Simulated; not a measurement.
**B₂ClH₃ with the probe Li+: a probe moved round a molecule**

Aim: map the energy of B₂ClH₃ (SMILES BBCl) with the probe Li+ over two coordinates, and find its wells, ridges and stiffness.

Computed with an electronic-structure code. Level: RKS PBE0-D4/def2-TZVP.

## (1) The starting structure

SMILES `BBCl`, 6 atoms, charge 0, spin multiplicity 1.

Atoms are counted from 1 here; the program's logs count them from 0.

Bond lengths: B1–B2 1.664 Å, B1–H4 1.220 Å, B1–H5 1.220 Å, B2–Cl3 1.770 Å, B2–H6 1.218 Å. Angles: B2–B1–H4 122.0°, B2–B1–H5 122.0°, H4–B1–H5 116.0°, B1–B2–Cl3 115.9°, B1–B2–H6 127.7°, Cl3–B2–H6 116.4°.

As a file:

```
B    -0.3048    0.0563   -0.8199
B     0.4068   -0.1962    0.6625
Cl   -0.2280    0.7735    2.0003
H     0.1007    0.9062   -1.5955
H    -1.2850   -0.5734   -1.1814
H     1.3104   -0.9664    0.9339
```

This geometry comes from a loose relaxation at PBE in a small basis, which is not shown.

## (2) Geometry optimisation

Contents of input.yaml:

```yaml
crystal:
  periodic: [false, false, false]
  atoms:
    - { symbol: B, position_ang: [-0.304799, 0.056313, -0.819902] }
    - { symbol: B, position_ang: [0.406759, -0.196226, 0.662485] }
    - { symbol: Cl, position_ang: [-0.228004, 0.773522, 2.000347] }
    - { symbol: H, position_ang: [0.1007, 0.906176, -1.595497] }
    - { symbol: H, position_ang: [-1.285032, -0.573416, -1.181355] }
    - { symbol: H, position_ang: [1.310386, -0.966369, 0.933922] }
basis:
  gaussian: { orbitals: def2-TZVP }
hamiltonian:
  xc: pbe0
  dispersion: d4
output:
  forces: true
relax:
  f_tol: 0.003
  max_steps: 120
```

Run with:

```sh
> dft run input.yaml --threads 1 --pin off --max-ram 2560MiB --backend cpu --events-out ev --progress --plain --runs-dir out
```

What it wrote, cut to the lines that bear on the results:

```text
Warning: RAYON_NUM_THREADS=1 ignored (pool sized by the plan → 1); use --threads N
[...]
Functional definition: PBE0
[...]
738 factors; their error is unknown
[...]
mean field -13918.20420460 eV, -511.4845704213 hartree, gradient 1.7e-5 eV, S^2 0.000000; 0 other end points of the search recorded, 0 dependent functions left out
[...]
reference -13918.20423499 eV, -511.4845715383 hartree; 15, 15 occupied and 102, 102 virtual orbitals, 738 factors
relax step   1: F+E_penalty+E_count = -13918.27626842 eV  Δ(F+E_penalty+E_count) = +0.000e0 eV  max|allowed force component| = 3.935e-1 eV/Å  Δτ_max = 0.0000 Å  (25 SCF iters, accepted)
[...]
relax step   3: F+E_penalty+E_count = -13918.29716876 eV  Δ(F+E_penalty+E_count) = -1.898e-3 eV  max|allowed force component| = 6.462e-2 eV/Å  Δτ_max = 0.0110 Å  (32 SCF iters, accepted)
[...]
relax step   5: F+E_penalty+E_count = -13918.29766293 eV  Δ(F+E_penalty+E_count) = -1.243e-4 eV  max|allowed force component| = 1.810e-2 eV/Å  Δτ_max = 0.0027 Å  (32 SCF iters, accepted)
[...]
relax step   7: F+E_penalty+E_count = -13918.29780937 eV  Δ(F+E_penalty+E_count) = -8.722e-5 eV  max|allowed force component| = 1.019e-2 eV/Å  Δτ_max = 0.0065 Å  (32 SCF iters, accepted)
[...]
relax step   8: F+E_penalty+E_count = -13918.29784367 eV  Δ(F+E_penalty+E_count) = -3.430e-5 eV  max|allowed force component| = 7.950e-3 eV/Å  Δτ_max = 0.0047 Å  (31 SCF iters, accepted)
[...]
relax step   9: F+E_penalty+E_count = -13918.29784991 eV  Δ(F+E_penalty+E_count) = -6.238e-6 eV  max|allowed force component| = 2.483e-3 eV/Å  Δτ_max = 0.0014 Å  (22 SCF iters, accepted)
738 factors; their error is unknown
mean field -13918.22572161 eV, -511.4853611568 hartree, gradient 1.1e-5 eV, S^2 0.000000; 1 other end points of the search recorded, 0 dependent functions left out
[...]
reference -13918.22575188 eV, -511.4853622693 hartree; 15, 15 occupied and 102, 102 virtual orbitals, 738 factors
Total energy: -13918.29788018 eV, -511.4880129355 hartree
Atom 0 at    -0.307284     0.058726    -0.819059 Å, force    -0.000711     0.000176     0.000926 eV/Å
Atom 1 at     0.390435    -0.180887     0.661036 Å, force     0.001148    -0.000830    -0.002483 eV/Å
Atom 2 at    -0.210504     0.760368     2.012267 Å, force    -0.000411     0.000338     0.000643 eV/Å
Atom 3 at     0.107774     0.882456    -1.583907 Å, force    -0.000106    -0.000947     0.000706 eV/Å
Atom 4 at    -1.258791    -0.576290    -1.175731 Å, force     0.001168     0.000538     0.000249 eV/Å
Atom 5 at     1.278380    -0.944373     0.905394 Å, force    -0.001088     0.000725    -0.000041 eV/Å
Dipole moment:     0.043671    -0.078574    -0.134512 e Å
```

Wall time 26 s (1 thread of Arm Neoverse V2, shared host); peak memory 0.18 GiB.

Step by step:

```
step  energy from step 1 (eV)  largest force component (eV/Å)
   1                   0.0000                          0.3935
   2                  -0.0190                          0.1361
   3                  -0.0209                          0.0646
   4                  -0.0213                          0.0470
   5                  -0.0214                          0.0181
   6                  -0.0215                          0.0148
   7                  -0.0215                          0.0102
   8                  -0.0216                          0.0080
   9                  -0.0216                          0.0025
```

Distances of close pairs at the start and the end, largest changes first:

```
  bond  before (Å)  after (Å)  change (Å)
 B1–H4       1.220      1.198      -0.022
 B2–H6       1.218      1.196      -0.022
 B1–H5       1.220      1.198      -0.022
B2–Cl3       1.770      1.753      -0.017
 B1–B2       1.664      1.654      -0.010
```

## (3) Reference: Li+ by itself, as typed

Contents of input.yaml:

```yaml
crystal:
  periodic: [false, false, false]
  atoms:
    - { symbol: Li, position_ang: [0.0, 0.0, 0.0] }
total_charge: 1
basis:
  gaussian: { orbitals: def2-TZVP }
hamiltonian:
  xc: pbe0
```

Run with:

```sh
> dft run input.yaml --threads 1 --pin off --max-ram 2560MiB --backend cpu --events-out ev --progress --plain --runs-dir out
```

What it wrote:

```text
Warning: RAYON_NUM_THREADS=1 ignored (pool sized by the plan → 1); use --threads N
Engine: dft, aarch64-unknown-linux-gnu
[... 1 set-up line as earlier in the session ...]
  parameter a = 0.25
  parameter kappa = 0.804
  parameter beta = 0.06672455060314922
  exchange = (1 - a)*pbe_x(kappa = kappa, mu = beta*pi^2/3) + a*exact_x
  correlation = pbe_c(beta = beta)
122 factors; their error is unknown
mean field evaluation 1: about -197.6199 eV, gradient 3.2e-1 eV
mean field evaluation 2: about -197.6200 eV, gradient 2.4e-2 eV
mean field evaluation 4: about -197.6198 eV, gradient 2.1e-3 eV
mean field evaluation 8: about -197.6198 eV, gradient 9.2e-6 eV
mean field -197.61984855 eV, -7.2623954826 hartree, gradient 9.2e-6 eV, S^2 0.000000; 0 other end points of the search recorded, 0 dependent functions left out
reference -197.61985320 eV, -7.2623956535 hartree; 1, 1 occupied and 13, 13 virtual orbitals, 122 factors
Total energy: -197.61985320 eV, -7.2623956535 hartree
```

Wall time 0.09 s (1 thread of Arm Neoverse V2, shared host); peak memory 0.07 GiB.

## (4) The grid

The probe is moved over the molecule's main plane (x and y are the axes of that plane, centred on the molecule).

- x of the probe's Li atom: 13 values from −5.04 to 5.04 Å
- y of the probe's Li atom: 13 values from −5.04 to 5.04 Å

Nothing else is relaxed (molecule and probe rigid). Energies count from molecule and probe far apart, each relaxed in its own basis (no counterpoise correction). Points are written as (first, second).

The probe Li+ moves over a plane: the molecule's main plane. The molecule is turned into the frame of its main axes, as the inputs below show.

Below, 3 of the grid's runs; all are launched alike.

## (5) The run at (2.52 Å, −1.68 Å)

Contents of input.yaml:

```yaml
crystal:
  periodic: [false, false, false]
  atoms:
    - { symbol: B, position_ang: [-1.437279, 0.305707, 0.0] }
    - { symbol: B, position_ang: [-0.043897, -0.585019, 0.0] }
    - { symbol: Cl, position_ang: [1.481176, 0.279311, 0.0] }
    - { symbol: H, position_ang: [-1.96439, 0.648531, -1.020011] }
    - { symbol: H, position_ang: [-1.964425, 0.648257, 1.020099] }
    - { symbol: H, position_ang: [0.028257, -1.779114, -0.00014] }
    - { symbol: Li, position_ang: [2.52, -1.68, 0.0] }
total_charge: 1
basis:
  gaussian: { orbitals: def2-TZVP }
hamiltonian:
  xc: pbe0
  dispersion: d4
output:
  forces: true
```

Run with:

```sh
> dft run input.yaml --threads 1 --pin off --max-ram 2560MiB --backend cpu --events-out ev --progress --plain --runs-dir out
```

What it wrote, cut to the lines that bear on the results:

```text
Warning: RAYON_NUM_THREADS=1 ignored (pool sized by the plan → 1); use --threads N
[...]
[... 1 set-up line as earlier in the session ...]
[...]
867 factors; their error is unknown
[...]
mean field -14116.71713114 eV, -518.7797859150 hartree, gradient 9.2e-6 eV, S^2 0.000000; 0 other end points of the search recorded, 0 dependent functions left out
[...]
reference -14116.71717295 eV, -518.7797874514 hartree; 16, 16 occupied and 115, 115 virtual orbitals, 867 factors
Total energy: -14116.80274088 eV, -518.7829320148 hartree
Atom 0 at    -1.437279     0.305707     0.000000 Å, force    -0.202109     0.004390     0.000511 eV/Å
Atom 1 at    -0.043897    -0.585019     0.000000 Å, force    -0.803373    -0.053164    -0.000629 eV/Å
Atom 2 at     1.481176     0.279311     0.000000 Å, force     0.680877     0.476160     0.000172 eV/Å
Atom 3 at    -1.964390     0.648531    -1.020011 Å, force     0.092637    -0.054011     0.030926 eV/Å
Atom 4 at    -1.964425     0.648257     1.020099 Å, force     0.092609    -0.053927    -0.031163 eV/Å
Atom 5 at     0.028257    -1.779114    -0.000140 Å, force     0.089430    -0.147357     0.000202 eV/Å
Atom 6 at     2.520000    -1.680000     0.000000 Å, force     0.049928    -0.172090    -0.000020 eV/Å
Dipole moment:     1.138456    -1.306912     0.000010 e Å
```

Run time: 3.3 s. Hardware: 1 thread of Arm Neoverse V2, shared host; peak memory 0.21 GiB.

That is −85 kJ/mol from the zero.

## (6) The run at (4.20 Å, 3.36 Å)

Edit input.yaml of step 5 so:

```diff
@@ -9,3 +9,3 @@
     - { symbol: H, position_ang: [0.028257, -1.779114, -0.00014] }
-    - { symbol: Li, position_ang: [2.52, -1.68, 0.0] }
+    - { symbol: Li, position_ang: [4.2, 3.36, 0.0] }
 total_charge: 1
```

Run with:

```sh
> dft run input.yaml --threads 1 --pin off --max-ram 2560MiB --backend cpu --events-out ev --progress --plain --runs-dir out
```

What it wrote, cut to the lines that bear on the results:

```text
Warning: RAYON_NUM_THREADS=1 ignored (pool sized by the plan → 1); use --threads N
[...]
[... 1 set-up line as earlier in the session ...]
[...]
867 factors; their error is unknown
[...]
mean field -14116.00322929 eV, -518.7535505058 hartree, gradient 1.0e-5 eV, S^2 0.000000; 0 other end points of the search recorded, 0 dependent functions left out
[...]
reference -14116.00327691 eV, -518.7535522559 hartree; 16, 16 occupied and 115, 115 virtual orbitals, 867 factors
Total energy: -14116.09786452 eV, -518.7570282865 hartree
Atom 0 at    -1.437279     0.305707     0.000000 Å, force    -0.065139    -0.026010     0.000537 eV/Å
Atom 1 at    -0.043897    -0.585019     0.000000 Å, force    -0.526944    -0.214909    -0.000663 eV/Å
Atom 2 at     1.481176     0.279311     0.000000 Å, force     0.534884     0.247184     0.000152 eV/Å
Atom 3 at    -1.964390     0.648531    -1.020011 Å, force     0.036360    -0.005785     0.014157 eV/Å
Atom 4 at    -1.964425     0.648257     1.020099 Å, force     0.036323    -0.005700    -0.014393 eV/Å
Atom 5 at     0.028257    -1.779114    -0.000140 Å, force     0.076187     0.099741     0.000210 eV/Å
Atom 6 at     4.200000     3.360000     0.000000 Å, force    -0.091669    -0.094520     0.000000 eV/Å
Dipole moment:     3.010276     2.751184     0.000009 e Å
```

Run time: 3.1 s. Hardware: 1 thread of Arm Neoverse V2, shared host; peak memory 0.21 GiB.

That is −17 kJ/mol from the zero.

## (7) The run at (−3.36 Å, 2.52 Å)

Edit input.yaml of step 6 so:

```diff
@@ -9,3 +9,3 @@
     - { symbol: H, position_ang: [0.028257, -1.779114, -0.00014] }
-    - { symbol: Li, position_ang: [4.2, 3.36, 0.0] }
+    - { symbol: Li, position_ang: [-3.36, 2.52, 0.0] }
 total_charge: 1
```

Run with:

```sh
> dft run input.yaml --threads 1 --pin off --max-ram 2560MiB --backend cpu --events-out ev --progress --plain --runs-dir out
```

What it wrote, cut to the lines that bear on the results:

```text
Warning: RAYON_NUM_THREADS=1 ignored (pool sized by the plan → 1); use --threads N
[...]
[... 1 set-up line as earlier in the session ...]
[...]
867 factors; their error is unknown
[...]
mean field -14116.28726886 eV, -518.7639887675 hartree, gradient 2.0e-5 eV, S^2 0.000000; 0 other end points of the search recorded, 0 dependent functions left out
[...]
reference -14116.28730820 eV, -518.7639902132 hartree; 16, 16 occupied and 115, 115 virtual orbitals, 867 factors
Total energy: -14116.41294707 eV, -518.7686073565 hartree
Atom 0 at    -1.437279     0.305707     0.000000 Å, force    -0.107373     0.076479     0.000639 eV/Å
Atom 1 at    -0.043897    -0.585019     0.000000 Å, force     0.555949    -0.144830    -0.000699 eV/Å
Atom 2 at     1.481176     0.279311     0.000000 Å, force    -0.476540    -0.047408     0.000168 eV/Å
Atom 3 at    -1.964390     0.648531    -1.020011 Å, force    -0.032130     0.196598    -0.290413 eV/Å
Atom 4 at    -1.964425     0.648257     1.020099 Å, force    -0.032162     0.196582     0.290096 eV/Å
Atom 5 at     0.028257    -1.779114    -0.000140 Å, force    -0.140369     0.093590     0.000210 eV/Å
Atom 6 at    -3.360000     2.520000     0.000000 Å, force     0.232625    -0.371010    -0.000002 eV/Å
Dipole moment:    -3.179055     1.835646     0.000012 e Å
```

Run time: 3.2 s. Hardware: 1 thread of Arm Neoverse V2, shared host; peak memory 0.21 GiB.

Energy on the map's scale: −48 kJ/mol.

## (8) Energy over the grid

137 points were computed, and 32 have no value (skipped by design, atoms too close, or no result). Energies in kJ/mol, from molecule and probe far apart, each relaxed in its own basis (no counterpoise correction):

| y of the probe's Li atom (Å) ↓, x of the probe's Li atom (Å) → | −5.04 | −4.20 | −3.36 | −2.52 | −1.68 | −0.84 | 0.00 | 0.84 | 1.68 | 2.52 | 3.36 | 4.20 | 5.04 |
| --- | --- | --- | --- | --- | --- | --- | --- | --- | --- | --- | --- | --- | --- |
| 5.04 | −3 | −4 | −5 | −6 | −6 | −7 | −8 | −10 | −11 | −10 | −9 | −7 | −6 |
| 4.20 | −5 | −7 | −10 | −12 | −12 | −13 | −16 | −21 | −22 | −20 | −15 | −11 | −8 |
| 3.36 | −8 | −15 | −23 | −28 | −26 | −23 | −31 | −43 | −47 | −39 | −27 | −17 | −11 |
| 2.52 | −13 | −28 | −48 | −51 | −33 | −22 | −44 | −69 | −73 | −64 | −44 | −27 | −16 |
| 1.68 | −18 | −43 | −65 | 33 | – | – | −7 | – | – | – | −59 | −39 | −22 |
| 0.84 | −19 | −47 | −38 | – | – | – | – | – | – | – | −41 | −50 | −28 |
| 0.00 | −14 | −34 | −14 | – | – | – | – | – | – | – | −35 | −59 | −31 |
| −0.84 | −6 | −15 | −10 | – | – | – | – | – | – | – | −81 | −58 | −30 |
| −1.68 | 0 | −2 | −5 | −4 | 14 | – | – | – | −46 | −85 | −70 | −44 | −24 |
| −2.52 | 3 | 2 | −1 | −14 | −32 | – | – | – | −68 | −60 | −43 | −28 | −17 |
| −3.36 | 4 | 3 | 0 | −8 | −27 | −37 | −35 | −45 | −45 | −32 | −23 | −17 | −11 |
| −4.20 | 4 | 3 | 2 | −3 | −12 | −23 | −29 | −28 | −22 | −17 | −13 | −10 | −8 |
| −5.04 | 3 | 3 | 2 | 0 | −4 | −8 | −11 | −11 | −10 | −8 | −7 | −6 | −5 |

On the same grid, largest force on an atom (eV/Å):

```tsv
y of the probe's Li atom (Å) ↓, x of the probe's Li atom (Å) →	−5.04	−4.20	−3.36	−2.52	−1.68	−0.84	0.00	0.84	1.68	2.52	3.36	4.20	5.04
5.04	0.16	0.17	0.18	0.17	0.17	0.20	0.21	0.28	0.33	0.35	0.35	0.33	0.29
4.20	0.22	0.24	0.26	0.25	0.24	0.31	0.32	0.44	0.52	0.54	0.50	0.43	0.36
3.36	0.29	0.35	0.40	0.40	0.39	0.55	0.53	0.74	0.88	0.89	0.76	0.59	0.45
2.52	0.38	0.49	0.57	0.58	1.19	1.45	1.01	0.97	1.26	1.28	1.08	0.82	0.57
1.68	0.47	0.64	0.75	4.82	–	–	2.45	–	–	–	1.35	1.05	0.69
0.84	0.53	0.74	1.67	–	–	–	–	–	–	–	1.79	1.15	0.78
0.00	0.53	0.74	2.27	–	–	–	–	–	–	–	2.77	1.17	0.78
−0.84	0.48	0.63	1.49	–	–	–	–	–	–	–	1.17	1.00	0.68
−1.68	0.40	0.50	0.95	1.60	2.15	–	–	–	2.62	0.83	0.98	0.78	0.54
−2.52	0.35	0.43	0.56	0.78	1.08	–	–	–	0.77	0.58	0.64	0.51	0.38
−3.36	0.30	0.37	0.47	0.62	0.95	1.32	1.41	1.23	0.74	0.33	0.33	0.30	0.26
−4.20	0.26	0.31	0.38	0.51	0.72	0.93	1.01	0.85	0.55	0.29	0.19	0.18	0.17
−5.04	0.23	0.27	0.32	0.39	0.48	0.57	0.59	0.51	0.36	0.24	0.16	0.13	0.12
```

## (9) Outcome

```
                                            quantity                                                                             value
                                        lowest point                            (2.52 Å, −1.68 Å) [nearest 1 Cl at 2.22 Å], −85 kJ/mol
highest computed point (blank points may lie higher)                                    (−2.52 Å, 1.68 Å), 119 kJ/mol above the lowest
                     largest force on an atom (eV/Å)  0.12 at (5.04 Å, −5.04 Å) to 4.82 at (−2.52 Å, 1.68 Å); 0.83 at the lowest point
                             time for the whole task                                                  8.3 min on 1 thread, shared host
```

What this shows: The lowest computed point is at (2.52 Å, −1.68 Å) [nearest 1 Cl at 2.22 Å], −85 kJ/mol from molecule and probe far apart, each relaxed in its own basis (no counterpoise correction). The grid is coarse, so the lowest point of the scanned range may lie between grid points; coordinates that were held can hide deeper minima. The highest computed point, (−2.52 Å, 1.68 Å) [nearest 2 H at 1.55 Å], lies 119 kJ/mol above the lowest. Between some neighbouring points the energy changes steeply, from close contacts of the rigid frames or a change of state; the map doesn't tell which. No counterpoise correction was made, so wells between separate parts tend to come out somewhat too deep.
